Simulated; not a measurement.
# MgCd: the cost of one run

Program: an electronic-structure code. Level of theory: DFT LDA, scalar-relativistic, plane waves, PAW. These are calculated values, not measurements.

16 further runs of the same task are left out: 16 set aside as unsound or not needed.

## Step 1: The starting structure

Symmetry: R-3m, No. 166, trigonal system. The conventional cell has a = 3.225 Å, b = 3.225 Å, c = 14.451 Å, α = 90.00°, β = 90.00°, γ = 120.00°. Mg (site symmetry -3m) has 6 Cd at 3.04 Å and 6 Mg at 3.22 Å as nearest neighbours. Around Cd (site symmetry -3m) lie 6 Mg at 3.04 Å and 6 Cd at 3.22 Å.

Coordinates:

```xyz
2
Lattice="1.6125 0.9310 4.8171 -1.6125 0.9310 4.8171 0.0000 -1.8619 4.8171" Properties=species:S:1:pos:R:3 pbc="T T T"
Mg    0.0000    0.0000    7.2257
Cd    0.0000    0.0000    0.0000
```

The structure comes from the Materials Project (structure only).

## Step 5: The grid

The energy is mapped over the lattice constants a and c of the conventional cell.

First coordinate, lattice constant a (and b): 7 values from 2.947 to 3.391 Å. Second coordinate, lattice constant c: 7 values from 13.316 to 14.718 Å.

Nothing else is relaxed (symmetry fixes all fractional coordinates). Energies count from the relaxed crystal. Points are written as (first, second).

(The set-up runs are not shown.)

## Step 6: The run at (3.391 Å, 14.718 Å)

File input.yaml:

```yaml
crystal:
  lattice:
    - [1.69545, 0.9788685139, 4.9060333333]
    - [-1.69545, 0.9788685139, 4.9060333333]
    - [0.0, -1.9577370278, 4.9060333333]
  atoms:
    - { symbol: Mg, position: [0.5, 0.5, 0.5] }
    - { symbol: Cd, position: [0.0, 0.0, 0.0] }
basis:
  ecutwfc: 520.0
kpoints:
  mp_grid: { grid: [18, 18, 18] }
hamiltonian:
  xc: lda
scf:
  occupations: { method: gaussian, width: 0.15 }
output:
  forces: true
  stress: true
  eigenvalues: true
```

Launch:

```console
$ dft run input.yaml --threads 1 --pin off --max-ram 2048MiB --backend cpu --events-out ev --progress --plain --runs-dir out
```

What time and memory should one allow on 1 thread of AMD EPYC 9R45 (Zen 5), shared host?

About 12 s, with a peak of 0.8 GiB.
